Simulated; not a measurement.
# SrNbO3: the cost of one run

Computed with an electronic-structure code (DFT PBE, scalar-relativistic, plane waves, PAW, unless a step's input says otherwise).

1 further run of the same task is left out (set aside as unsound or not needed).

### 1 The system as given

It takes space group I-4m2 (No. 119, tetragonal). Conventional cell: a = 5.312 Å, b = 5.312 Å, c = 5.478 Å, α = 90.00°, β = 90.00°, γ = 90.00°. Around Sr (site symmetry -4m2) lie 6 O at 2.66 to 2.74 Å and 4 Nb at 2.99 Å. Nb (site symmetry -4m2) has 2 O at 1.56 Å as nearest neighbours. Around O (site symmetry 2mm) lie 1 Nb at 1.56 Å. O (site symmetry -4m2) is surrounded by 4 O at 2.66 Å and 2 Sr at 2.74 Å and 4 Nb at 2.99 Å.

Structure file:

```xyz
5
Lattice="-2.6558 2.6558 2.7389 2.6558 -2.6558 2.7389 2.6558 2.6558 -2.7389" Properties=species:S:1:pos:R:3 pbc="T T T"
Sr    0.0000    0.0000    0.0000
Nb    0.0000    2.6558    1.3694
O     2.6558    0.0000    0.1946
O     2.6558    0.0000    2.5443
O     0.0000    0.0000    2.7389
```

A structure generator made this guess: random cell by space group and Wyckoff sites (I-4m2, No. 119). Its size is a rough estimate.

### 2 The guess as it stands, on a coarse mesh

Contents of input.yaml:

```yaml
crystal:
  lattice:
    - [-2.65580877, 2.65580877, 2.73885138]
    - [2.65580877, -2.65580877, 2.73885138]
    - [2.65580877, 2.65580877, -2.73885138]
  atoms:
    - { symbol: Sr, position: [0.0, 0.0, 0.0] }
    - { symbol: Nb, position: [0.75, 0.25, 0.5] }
    - { symbol: O, position: [0.03552582, 0.53552582, 0.5] }
    - { symbol: O, position: [0.46447418, 0.96447418, 0.5] }
    - { symbol: O, position: [0.5, 0.5, 0.0] }
basis:
  ecutwfc: 420
kpoints:
  mp_grid: { grid: [4, 4, 4] }
hamiltonian:
  xc: pbe
scf:
  occupations: { method: gaussian, width: 0.1 }
  lower_state_search: "off"
output:
  forces: true
  stress: true
  eigenvalues: true
```

On the command line:

```console
$ dft run input.yaml --threads 1 --pin off --max-ram 2560MiB --backend cpu --events-out ev --progress --plain --runs-dir out
```

**Question.** How long does this run take on 1 thread of Arm Neoverse V1, shared host, and how much memory does it need?

About 3.3 s, with a peak of 0.33 GiB.
